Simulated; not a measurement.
# RuC5: one candidate of a structure search, part 2 of 2

Aim: relax a trial structure of RuC5 and see where it ends.

DFT PBE, scalar-relativistic, plane waves, PAW.

## Step 5: Final relaxation

The end of the coarse run is made exact in the group found at a tolerance of 0.06 Å and reduced to its primitive cell.

The input, input.yaml:

```yaml
crystal:
  lattice:
    - [4.0510621475, 0.0, 0.0]
    - [-2.0255310738, 3.5083227321, 0.0]
    - [0.0, 0.0, 5.4543411376]
  atoms:
    - { symbol: Ru, position: [0.0, 0.0, 0.5] }
    - { symbol: C, position: [0.5, 0.0, 0.5] }
    - { symbol: C, position: [0.0, 0.5, 0.5] }
    - { symbol: C, position: [0.5, 0.5, 0.5] }
    - { symbol: C, position: [0.0, 0.0, 0.1135515931] }
    - { symbol: C, position: [0.0, 0.0, 0.8864484069] }
basis:
  ecutwfc: 420
kpoints:
  mp_grid: { grid: [12, 12, 8] }
hamiltonian:
  xc: pbe
scf:
  occupations: { method: gaussian, width: 0.1 }
output:
  forces: true
  stress: true
  eigenvalues: true
relax:
  adjacent_minimum: "off"
  f_tol: 0.01
  max_steps: 80
  cell: { stress_tol: 0.05 }
```

Command:

```bash
> dft run input.yaml --threads 1 --pin off --max-ram 2560MiB --backend cpu --events-out ev --progress --plain --runs-dir out
```

The log of the run:

```text
Warning: RAYON_NUM_THREADS=1 ignored (pool sized by the plan → 1); use --threads N
Engine: dft, x86_64-unknown-linux-gnu
Pseudopotentials: kind: paw
Pseudopotential: Ru, paw, valence charge 16, recommended cutoff 420 eV (normal), Ru.paw
Pseudopotential: C, paw, valence charge 4, recommended cutoff 420 eV (normal), C.paw
Functional definition: PBE
  parameter kappa = 0.804
  parameter beta = 0.06672455060314922
  exchange = pbe_x(kappa = kappa, mu = beta*pi^2/3)
  correlation = pbe_c(beta = beta)
Crystal: 6 atoms, lattice volume = 77.519 Å³
Basis set: ecut = 420 eV, 1507 PW (Γ), exchange–correlation on 60×60×80 points (8 copies of the dense FFT grid, shifted against one another)
Bands: 24, of which v1, the nominal top of the filled ones, is band 18 counted from 1 (17 counted from 0)
Symmetry: 24 space group operations
Space group: P6/mmm (ITA 191), of the structure as read, at distance tolerance 4.3e-5 Å
k-points: 95 of 1152
Non-local potential: Ru, projectors of the file, l = 0: 3, l = 1: 2, l = 2: 2, l = 3: 1
Non-local potential: C, projectors of the file, l = 0: 2, l = 1: 2, l = 2: 1
PAW form: soft (Blöchl's): semilocal exchange-correlation on the pseudo side does not see the compensation charge
PAW one-centre angular grid: Ru, 590 points (default); XC on 64 Gauss nodes
PAW one-centre angular grid: C, 110 points (default); XC on 64 Gauss nodes
Initial density: superposition of atomic densities (neutral atoms: chi_scale 0, normalization atom), corrected by the library's trained network
Initial wavefunctions: pseudopotential atomic-orbital guess
Functional: x = pbe(κ = 0.804, μ = 0.2195149727645171), c = pbe(β = 0.06672455060314922)
SCF iter   1: F=—  HF=-7118.619562 eV  |F-HF|=—  |Δ(HF+E_count)|=         —  Δρ=2.15e-2  dr2=8.93e-1  ethr=1.77e-3  ⟨swp⟩=5.7  Hψ=10150  notcnv=0
preconditioner: auto → LDOS  [metal: Δε(μ)=0.020 eV  Ē_g=8.493 eV  σ=0.100 eV  W_gap=0.11  n_scr=22 (ndim 8)  ℏωp=22.3 eV  f_vac=0.144  D(μ)=3.00/eV (n_scr^D=22)  β→1.0]
SCF iter   2: F=—  HF=-7118.562539 eV  |F-HF|=—  |Δ(HF+E_count)|=   5.70e-2  Δρ=1.97e-2  dr2=6.34e-1  ethr=1.77e-3  ⟨swp⟩=2.1  Hψ=3902  notcnv=0  defer=108
SCF iter   3: F=—  HF=-7118.506103 eV  |F-HF|=—  |Δ(HF+E_count)|=   5.64e-2  Δρ=3.49e-3  dr2=2.15e-2  ethr=1.76e-3  ⟨swp⟩=1.3  Hψ=2492  notcnv=0  defer=93
SCF iter   4: F=—  HF=-7118.505157 eV  |F-HF|=—  |Δ(HF+E_count)|=   9.46e-4  Δρ=9.43e-4  dr2=3.91e-4  ethr=5.96e-5  ⟨swp⟩=1.7  Hψ=2946  notcnv=0  defer=99
SCF iter   5: F=—  HF=-7118.505276 eV  |F-HF|=—  |Δ(HF+E_count)|=   1.19e-4  Δρ=5.16e-4  dr2=2.73e-4  ethr=1.09e-6  ⟨swp⟩=2.0  Hψ=3136  notcnv=0  defer=99
SCF iter   6: F=—  HF=-7118.505311 eV  |F-HF|=—  |Δ(HF+E_count)|=   3.45e-5  Δρ=2.13e-4  dr2=1.63e-5  ethr=7.58e-7  ⟨swp⟩=1.0  Hψ=2164  notcnv=0  defer=99
SCF iter   7: F=—  HF=-7118.505342 eV  |F-HF|=—  |Δ(HF+E_count)|=   3.07e-5  Δρ=9.77e-5  dr2=6.76e-6  ethr=4.54e-8  ⟨swp⟩=2.0  Hψ=3332  notcnv=0  defer=97
SCF iter   8: F=—  HF=-7118.505343 eV  |F-HF|=—  |Δ(HF+E_count)|=   1.33e-6  Δρ=3.07e-5  dr2=1.35e-6  ethr=1.88e-8  ⟨swp⟩=1.0  Hψ=2162  notcnv=0  defer=97
SCF iter   9: F=-7118.505343 eV  HF=-7118.505343 eV  |F-HF|=5.66e-8  |Δ(HF+E_count)|=   5.86e-8  Δρ=6.29e-6  dr2=6.72e-8  ethr=2.78e-10  ⟨swp⟩=9.1  Hψ=10725  notcnv=0
SCF 1 converged in 9 iterations: F = -7118.505343 eV  dr2 = 6.72e-8
relax step   1: F+E_penalty+E_count = -7118.50534282 eV  Δ(F+E_penalty+E_count) = +0.000e0 eV  max|allowed force component| = 5.596e-2 eV/Å  Δτ_max = 0.0000 Å  P = -0.760 GPa  Ω = 77.519 Å³  (9 SCF iters, dr2 threshold 1.00e-7 eV, accepted)
Crystal: 6 atoms, lattice volume = 77.303 Å³
Initial density: handed on by an earlier stage of this run
Initial wavefunctions: those handed on with the density
iter 1 solved again at ethr=1.56e-6 eV; its pass at ethr=3.10e-3 eV (dr2=5.62e-4 eV) is discarded
SCF iter   1: F=—  HF=-7118.508583 eV  |F-HF|=—  |Δ(HF+E_count)|=         —  Δρ=7.26e-4  dr2=5.62e-4  ethr=1.56e-6  ⟨swp⟩=2.1  Hψ=13159  notcnv=0
preconditioner: auto → LDOS  [metal: Δε(μ)=0.001 eV  Ē_g=8.405 eV  σ=0.100 eV  W_gap=0.01  n_scr=22 (ndim 8)  ℏωp=22.3 eV  f_vac=0.141  D(μ)=5.50/eV (n_scr^D=54)  β→1.0]
SCF iter   2: F=—  HF=-7118.508548 eV  |F-HF|=—  |Δ(HF+E_count)|=   3.55e-5  Δρ=1.65e-4  dr2=1.22e-5  ethr=1.56e-6  ⟨swp⟩=1.6  Hψ=2395  notcnv=0
SCF iter   3: F=—  HF=-7118.508550 eV  |F-HF|=—  |Δ(HF+E_count)|=   1.82e-6  Δρ=9.72e-5  dr2=8.93e-6  ethr=1.67e-9  ⟨swp⟩=7.9  Hψ=11973  notcnv=0
SCF iter   4: F=-7118.508549 eV  HF=-7118.508549 eV  |F-HF|=2.40e-8  |Δ(HF+E_count)|=   3.35e-7  Δρ=2.44e-5  dr2=3.18e-7  ethr=1.67e-9  ⟨swp⟩=3.6  Hψ=8997  notcnv=0
SCF 2 converged in 4 iterations: F = -7118.508549 eV  dr2 = 3.18e-7
relax step   2: F+E_penalty+E_count = -7118.50854916 eV  Δ(F+E_penalty+E_count) = -3.206e-3 eV  max|allowed force component| = 1.394e-2 eV/Å  Δτ_max = 0.0005 Å  P = -0.415 GPa  Ω = 77.303 Å³  energy of the carried Pulay correction = +4.374e-4 eV  (4 SCF iters, dr2 threshold 6.00e-7 eV, accepted)
Crystal: 6 atoms, lattice volume = 77.046 Å³
iter 1 solved again at ethr=2.87e-6 eV; its pass at ethr=3.10e-3 eV (dr2=1.03e-3 eV) is discarded
SCF iter   1: F=—  HF=-7118.509816 eV  |F-HF|=—  |Δ(HF+E_count)|=         —  Δρ=7.67e-4  dr2=9.84e-4  ethr=2.87e-6  ⟨swp⟩=2.0  Hψ=12991  notcnv=0
preconditioner: auto → LDOS  [metal: Δε(μ)=0.005 eV  Ē_g=8.436 eV  σ=0.100 eV  W_gap=0.03  n_scr=22 (ndim 8)  ℏωp=22.4 eV  f_vac=0.140  D(μ)=5.31/eV (n_scr^D=54)  β→1.0]
SCF iter   2: F=—  HF=-7118.509703 eV  |F-HF|=—  |Δ(HF+E_count)|=   1.13e-4  Δρ=2.79e-4  dr2=7.81e-5  ethr=2.73e-6  ⟨swp⟩=1.1  Hψ=2286  notcnv=0
SCF iter   3: F=—  HF=-7118.509723 eV  |F-HF|=—  |Δ(HF+E_count)|=   2.06e-5  Δρ=1.14e-4  dr2=1.81e-5  ethr=2.17e-7  ⟨swp⟩=2.3  Hψ=3010  notcnv=0
SCF iter   4: F=-7118.509721 eV  HF=-7118.509721 eV  |F-HF|=5.47e-8  |Δ(HF+E_count)|=   2.86e-6  Δρ=3.30e-5  dr2=3.59e-7  ethr=1.67e-9  ⟨swp⟩=5.0  Hψ=11183  notcnv=0
SCF 3 converged in 4 iterations: F = -7118.509721 eV  dr2 = 3.59e-7
relax step   3: F+E_penalty+E_count = -7118.50972059 eV  Δ(F+E_penalty+E_count) = -1.171e-3 eV  max|allowed force component| = 6.873e-3 eV/Å  Δτ_max = 0.0004 Å  P = +0.066 GPa  Ω = 77.046 Å³  energy of the carried Pulay correction = +9.582e-4 eV  (4 SCF iters, dr2 threshold 6.00e-7 eV, accepted)
Crystal: 6 atoms, lattice volume = 77.100 Å³
Basis set: ecut = 420 eV, 1519 PW (Γ), exchange–correlation on 60×60×80 points (8 copies of the dense FFT grid, shifted against one another)
iter 1 solved again at ethr=1.11e-7 eV; its pass at ethr=3.10e-3 eV (dr2=3.99e-5 eV) is discarded
SCF iter   1: F=—  HF=-7118.509596 eV  |F-HF|=—  |Δ(HF+E_count)|=         —  Δρ=1.74e-4  dr2=4.02e-5  ethr=1.11e-7  ⟨swp⟩=2.1  Hψ=12799  notcnv=0
preconditioner: auto → LDOS  [metal: Δε(μ)=0.005 eV  Ē_g=8.429 eV  σ=0.100 eV  W_gap=0.03  n_scr=22 (ndim 8)  ℏωp=22.4 eV  f_vac=0.141  D(μ)=5.36/eV (n_scr^D=54)  β→1.0]
SCF iter   2: F=—  HF=-7118.509618 eV  |F-HF|=—  |Δ(HF+E_count)|=   2.21e-5  Δρ=7.12e-5  dr2=7.03e-6  ethr=1.11e-7  ⟨swp⟩=1.3  Hψ=2512  notcnv=0
SCF iter   3: F=—  HF=-7118.509617 eV  |F-HF|=—  |Δ(HF+E_count)|=   5.90e-7  Δρ=4.53e-5  dr2=1.70e-6  ethr=1.95e-8  ⟨swp⟩=2.3  Hψ=3224  notcnv=0
SCF iter   4: F=—  HF=-7118.509617 eV  |F-HF|=—  |Δ(HF+E_count)|=   3.32e-7  Δρ=7.09e-6  dr2=5.77e-8  ethr=4.73e-9  ⟨swp⟩=2.3  Hψ=3394  notcnv=0
SCF iter   5: F=-7118.509617 eV  HF=-7118.509617 eV  |F-HF|=1.96e-10  |Δ(HF+E_count)|=   5.54e-9  Δρ=1.39e-6  dr2=8.68e-10  ethr=4.98e-11  ⟨swp⟩=4.6  Hψ=7840  notcnv=0
SCF 4 converged in 5 iterations: F = -7118.509617 eV  dr2 = 8.68e-10
relax step   4: F+E_penalty+E_count = -7118.50961707 eV  Δ(F+E_penalty+E_count) = +1.035e-4 eV  max|allowed force component| = 8.322e-3 eV/Å  Δτ_max = 0.0003 Å  P = -0.028 GPa  Ω = 77.100 Å³  energy of the carried Pulay correction = +8.491e-4 eV  (5 SCF iters, dr2 threshold 1.79e-8 eV, accepted)
Crystal: 6 atoms, lattice volume = 77.083 Å³
iter 1 solved again at ethr=9.39e-9 eV; its pass at ethr=3.10e-3 eV (dr2=3.38e-6 eV) is discarded
SCF iter   1: F=—  HF=-7118.509630 eV  |F-HF|=—  |Δ(HF+E_count)|=         —  Δρ=5.91e-5  dr2=3.48e-6  ethr=9.39e-9  ⟨swp⟩=2.0  Hψ=12901  notcnv=0
preconditioner: auto → LDOS  [metal: Δε(μ)=0.007 eV  Ē_g=8.431 eV  σ=0.100 eV  W_gap=0.04  n_scr=22 (ndim 8)  ℏωp=22.4 eV  f_vac=0.140  D(μ)=5.35/eV (n_scr^D=54)  β→1.0]
SCF iter   2: F=—  HF=-7118.509655 eV  |F-HF|=—  |Δ(HF+E_count)|=   2.50e-5  Δρ=2.92e-5  dr2=9.14e-7  ethr=9.39e-9  ⟨swp⟩=2.0  Hψ=3115  notcnv=0
SCF iter   3: F=—  HF=-7118.509655 eV  |F-HF|=—  |Δ(HF+E_count)|=   3.94e-9  Δρ=1.43e-5  dr2=2.27e-7  ethr=2.54e-9  ⟨swp⟩=2.3  Hψ=3421  notcnv=0
SCF iter   4: F=—  HF=-7118.509655 eV  |F-HF|=—  |Δ(HF+E_count)|=   2.79e-8  Δρ=3.26e-6  dr2=1.51e-8  ethr=6.30e-10  ⟨swp⟩=2.2  Hψ=3364  notcnv=0
SCF iter   5: F=-7118.509655 eV  HF=-7118.509655 eV  |F-HF|=1.77e-10  |Δ(HF+E_count)|=   1.75e-9  Δρ=6.21e-7  dr2=3.25e-10  ethr=2.27e-11  ⟨swp⟩=4.4  Hψ=7450  notcnv=0
SCF 5 converged in 5 iterations: F = -7118.509655 eV  dr2 = 3.25e-10
relax step   5: F+E_penalty+E_count = -7118.50965500 eV  Δ(F+E_penalty+E_count) = -3.793e-5 eV  max|allowed force component| = 5.936e-4 eV/Å  Δτ_max = 0.0001 Å  P = +0.000 GPa  Ω = 77.083 Å³  energy of the carried Pulay correction = +8.833e-4 eV  (5 SCF iters, dr2 threshold 8.18e-9 eV, accepted)
Basis set: ecut = 420 eV, 1519 PW (Γ), exchange–correlation on 54×54×80 points (8 copies of the dense FFT grid, shifted against one another)
Initial wavefunctions: pseudopotential atomic-orbital guess (no wavefunctions were taken with the density)
iter 1 solved again at ethr=2.93e-7 eV; its pass at ethr=3.10e-3 eV (dr2=1.05e-4 eV) is discarded
SCF iter   1: F=—  HF=-7118.508737 eV  |F-HF|=—  |Δ(HF+E_count)|=         —  Δρ=3.27e-5  dr2=1.38e-7  ethr=2.93e-7  ⟨swp⟩=3.8  Hψ=17225  notcnv=0
preconditioner: auto → LDOS  [metal: Δε(μ)=0.006 eV  Ē_g=8.431 eV  σ=0.100 eV  W_gap=0.03  n_scr=22 (ndim 8)  ℏωp=22.4 eV  f_vac=0.139  D(μ)=5.35/eV (n_scr^D=54)  β→1.0]
SCF iter   2: F=—  HF=-7118.508735 eV  |F-HF|=—  |Δ(HF+E_count)|=   2.83e-6  Δρ=5.02e-6  dr2=1.13e-8  ethr=3.83e-10  ⟨swp⟩=3.1  Hψ=4665  notcnv=0
SCF iter   3: F=—  HF=-7118.508735 eV  |F-HF|=—  |Δ(HF+E_count)|=   3.04e-9  Δρ=1.74e-6  dr2=1.86e-9  ethr=3.14e-11  ⟨swp⟩=2.0  Hψ=3828  notcnv=0
SCF iter   4: F=—  HF=-7118.508735 eV  |F-HF|=—  |Δ(HF+E_count)|=  2.92e-10  Δρ=4.22e-7  dr2=9.72e-11  ethr=5.17e-12  ⟨swp⟩=2.4  Hψ=3895  notcnv=0
SCF iter   5: F=-7118.508735 eV  HF=-7118.508735 eV  |F-HF|=1.00e-11  |Δ(HF+E_count)|=  8.64e-11  Δρ=2.14e-7  dr2=3.04e-11  ethr=1.00e-12  ⟨swp⟩=5.3  Hψ=8468  notcnv=0
SCF 6 converged in 5 iterations: F = -7118.508735 eV  dr2 = 3.04e-11
relax step   6: F+E_penalty+E_count = -7118.50873461 eV  Δ(F+E_penalty+E_count) = +9.204e-4 eV  max|allowed force component| = 9.849e-4 eV/Å  Δτ_max = 0.0000 Å  P = -0.015 GPa  Ω = 77.083 Å³  stress off target by 1.85e-2 GPa  SCF on the basis re-selected at this cell (its energy is not comparable with the rows above)  (5 SCF iters)
basis re-selected at this cell: Δ(F+E_penalty+E_count) = +9.204e-4 eV, ΔP = -0.015 GPa vs the last step (what re-selecting the basis moved, of the pressure what is left beyond the Pulay correction that the steps carried, after the strain that the cell walked since its last selection, with what the two solves' SCF thresholds leave and, on support functions, any second-order correction that the steps lacked; it is no measure of the basis error at this ecutwfc). The dense FFT grid was sized anew with the basis: this SCF ran on 27×27×40 points, the steps before it on 30×30×40, so part of this shift can come from that change (see relax.cell in the input reference). This SCF's stress stands 1.85e-2 GPa from its target on what of the cell is left free (relax.cell.stress_tol is 5.00e-2 GPa) and its largest allowed force component is 9.85e-4 eV/Å (relax.f_tol is 1.00e-2 eV/Å): within both
SCF converged after 5 iterations
Free energy (F): -7118.508735 eV
Harris-Foulkes:  -7118.508735 eV  (|F-HF|=1.00e-11)
Internal energy: -7118.481986 eV  (E = F + TS)
E sigma→0 (E₀):  -7118.495360 eV
Entropy (-TS):   -0.026748 eV (-4.458 meV/atom)
Fermi energy:    6.175920 eV
--- Per-component energies (eV) ---
  E_band       = -363.839376
  E_kinetic    = 926.790644
  E_local      = -3697.603970  (includes V_loc(G=0)·N_el)
  E_nonlocal   = 478.663262
  E_hartree    = 1349.312810
  E_xc         = -421.426983
  E_vxc        = -524.228097  (∫ρ·V_xc dr)
  E_paw        = -3950.386665  (= ΣΔE_a)
  E_vpaw       = -246.086589  (= ΣTr[D̂ρ^β])
  E_aug_tail   = -0.000165  (compensation charges beyond the density's cutoff)
  E_ewald      = -1803.830919
  E_smearing   = -0.026748  (= −TS)
  E_closure    = -0.000000  (closes the sum)
  Σ components = -7118.508735   (vs F -7118.508735, Δ=0.00e0)
--- Forces (eV/Å), atoms counted from 1 ---
  atom   1  Ru     0.00000000     0.00000000     0.00000000
  atom   2  C      0.00000000    -0.00000000     0.00000000
  atom   3  C      0.00000000    -0.00000000     0.00000000
  atom   4  C     -0.00000000     0.00000000     0.00000000
  atom   5  C      0.00000000     0.00000000     0.00098489
  atom   6  C      0.00000000     0.00000000    -0.00098489
  max |Σ_I F_I| component: 5.78e-19 eV/Å
--- Stress (GPa, compression-positive) ---
       -0.018502       0.000000       0.000000
        0.000000      -0.018502       0.000000
        0.000000       0.000000      -0.007693
  P = ⅓ Tr σ = -0.0149 GPa (-0.149 kbar)
--- Band table (eV; the first three rows and the last of 95) ---
  k-point 0: bands = ["-68.3899", "-38.5832", "-38.5832", "-38.0683", "-9.6478", "-6.1339", "-3.3010", "-3.3010", "-1.4461", "0.1217", "0.8695", "1.6446", "1.6446", "2.9733", "2.9733", "4.3347", "5.6616", "5.6616", "7.2841", "7.2841", "7.8427", "7.8427", "9.2579", "10.1334"]
  k-point 1: bands = ["-68.3899", "-38.5832", "-38.5832", "-38.0683", "-9.6441", "-6.1296", "-3.3007", "-3.3007", "-1.4458", "-0.0523", "0.9639", "1.6514", "1.6514", "2.9196", "2.9196", "4.5233", "5.7634", "5.7634", "7.2800", "7.2800", "7.8433", "7.8433", "9.1507", "10.1335"]
  k-point 2: bands = ["-68.3899", "-38.5833", "-38.5833", "-38.0683", "-9.6352", "-6.1190", "-3.3003", "-3.3003", "-1.4455", "-0.3599", "1.0870", "1.6689", "1.6689", "2.7988", "2.7988", "5.0130", "6.0057", "6.0057", "7.2692", "7.2692", "7.8448", "7.8448", "8.8431", "10.1335"]
  k-point 94: bands = ["-68.3900", "-38.5862", "-38.5862", "-38.0667", "-6.8436", "-6.8436", "-5.9310", "-4.3498", "-0.5545", "-0.2798", "-0.2798", "0.8146", "0.8146", "4.0019", "4.3866", "5.7750", "5.7750", "6.8342", "6.8342", "7.1145", "7.1145", "7.7963", "10.2808", "10.6243"]
--- Relaxed structure (5 steps of the walk, 5 accepted, 1 SCFs on fresh bases) ---
  F+E_penalty+E_count = -7118.50873461 eV   max|allowed force component| = 9.849e-4 eV/Å   (the final SCF, on the basis selected at the relaxed cell)
  cell:  # Å, volume = 77.0828 Å³
    - [4.03470738195303, 2.8751158228800452e-11, -8.506602233344309e-31]
    - [-2.017353691001414, 3.4941590895935524, -1.0339647940835677e-19]
    - [1.6424340634262511e-34, -1.6074908558632407e-19, 5.467673763628755]
  atoms:
    - { symbol: Ru, position: [-1.2037062152420224e-35, -1.504632769052528e-35, 0.49999999999999994] }
    - { symbol: C, position: [0.5, 1.0556562850388948e-27, 0.49999999999999994] }
    - { symbol: C, position: [-5.5499649960031626e-17, 0.49999999999999994, 0.49999999999999994] }
    - { symbol: C, position: [0.4999999999999999, 0.49999999999999994, 0.49999999999999994] }
    - { symbol: C, position: [-2.6918079396691726e-21, -5.3836158792719096e-21, 0.11336445064327981] }
    - { symbol: C, position: [2.691807939669189e-21, 5.383615879271922e-21, 0.8866355493567202] }
```

Wall time 27 s (1 thread of Intel Xeon 6975P-C (Granite Rapids), shared host); peak memory 0.47 GiB.

The steps of the relaxation:

| step | E - E(step 1) (eV/cell) | largest force component (eV/Å) | pressure (GPa) | volume (Å³) |
| --- | --- | --- | --- | --- |
| 1 | 0.0000 | 0.0560 | -0.76 | 77.52 |
| 2 | -0.0032 | 0.0139 | -0.41 | 77.30 |
| 3 | -0.0044 | 0.0069 | 0.07 | 77.05 |
| 4 | -0.0043 | 0.0083 | -0.03 | 77.10 |
| 5 | -0.0043 | 0.0006 | 0.00 | 77.08 |
| 6 | -0.0034 | 0.0010 | -0.01 | 77.08 |

Step 1 is the start. Step 6 repeats the geometry before it on a plane-wave basis chosen anew for that cell, so its energy need not be comparable with the rows above.

|  | before | after | change |
| --- | --- | --- | --- |
| a (Å) | 4.051 | 4.035 | -0.4 % |
| b (Å) | 4.051 | 4.035 | -0.4 % |
| c (Å) | 5.454 | 5.468 | +0.2 % |
| volume (Å³/atom) | 12.92 | 12.85 | -0.6 % |
| shortest distance (Å) | 1.239 | 1.240 | +0.1 % |
| space group (0.01 Å) | P6/mmm | P6/mmm | same |

The run keeps the 24 symmetry operations of the start, so it could not have lowered the symmetry.

## Step 6: Variant: hubbard.sites [{species: Ru, l: d, u_eff: 2.0}], hubbard.double_counting fll, dr2_threshold 1.0e-09

The input, input.yaml:

```yaml
crystal:
  lattice:
    - [4.034707382, 0.0, 0.0]
    - [-2.017353691, 3.4941590896, 0.0]
    - [0.0, 0.0, 5.4676737636]
  atoms:
    - { symbol: Ru, position: [0.0, 0.0, 0.5] }
    - { symbol: C, position: [0.5, 0.0, 0.5] }
    - { symbol: C, position: [0.0, 0.5, 0.5] }
    - { symbol: C, position: [0.5, 0.5, 0.5] }
    - { symbol: C, position: [0.0, 0.0, 0.1133644506] }
    - { symbol: C, position: [0.0, 0.0, 0.8866355494] }
basis:
  ecutwfc: 420
kpoints:
  mp_grid: { grid: [12, 12, 8] }
hamiltonian:
  xc: pbe
  hubbard: { sites: [{ species: Ru, l: d, u_eff: 2.0 }], double_counting: fll }
scf:
  occupations: { method: gaussian, width: 0.1 }
  convergence: { dr2_threshold: 1.0e-09 }
output:
  forces: true
  eigenvalues: true
  stress: true
```

Command:

```bash
> dft run input.yaml --threads 1 --pin off --max-ram 2560MiB --backend cpu --events-out ev --progress --plain --runs-dir out
```

The log of the run (excerpt; [...] marks lines left out):

```text
Warning: output.stress: scf.convergence.dr2_threshold = 1e-9 eV is looser than the 6e-10 eV advised for a printed stress (1e-10 eV for each atom of the cell: 6). What an SCF threshold leaves in a stress goes as its square root, and in the free energy as the threshold itself, and one [...]
Warning: RAYON_NUM_THREADS=1 ignored (pool sized by the plan → 1); use --threads N
[...]
  atom   1  Ru    -0.00000000     0.00000000     0.00000000
  atom   2  C      0.00000000     0.00000000     0.00000000
  atom   3  C      0.00000000     0.00000000     0.00000000
  atom   4  C      0.00000000     0.00000000     0.00000000
  atom   5  C     -0.00000000     0.00000000    -0.01388594
  atom   6  C      0.00000000     0.00000000     0.01388594
[...]
--- Stress (GPa, compression-positive) ---
       -0.017225       0.000000       0.000000
        0.000000      -0.017225       0.000000
        0.000000       0.000000       0.380389
  P = ⅓ Tr σ = 0.1153 GPa (1.153 kbar)
--- Band table (eV; the first three rows and the last of 95) ---
[... band rows left out ...]
[...]
Occupation matrices written to <dir>
```

Wall time 8.8 s (1 thread of Intel Xeon 6975P-C (Granite Rapids), shared host); peak memory 0.57 GiB.

```csv
run,ending,energy change,pressure (GPa),gap (eV),force (eV/Å),cycles,time
step 5,converged,0,0.0,0.00,0.00,-,27 s
variant,converged,+359.6 meV/atom (U changed: no physical gain or loss),0.1,0.00,0.01,15,8.8 s
```

Changing the Hubbard U and convergence setting moves the energy by +359.6 meV/atom. The U term adds an energy of its own, so the shift says nothing about which run is better.

## Step 7: Results

This closing draws on all 2 parts. Changes of volume or cell count from the first structure of part 1.

```
                              quantity                                                                       value
symmetry at the end (tolerance 0.05 Å)                                                space group P6/mmm (No. 191)
                     conventional cell  a = 4.035 Å, b = 4.035 Å, c = 5.468 Å, α = 90.00°, β = 90.00°, γ = 120.00°
                                volume                                                               12.85 Å³/atom
              energy over the elements                                                               +2.49 eV/atom
                       gap on the mesh                                                                none (metal)
```

The space group P6/mmm (No. 191) is kept, and the volume per atom shrinks by 12.1 % from the first guess. The formation energy is positive, so the separate elements lie lower. No finished test with a distortion of lower symmetry is shown, so the end may be a saddle point. Other magnetic orders were not searched.
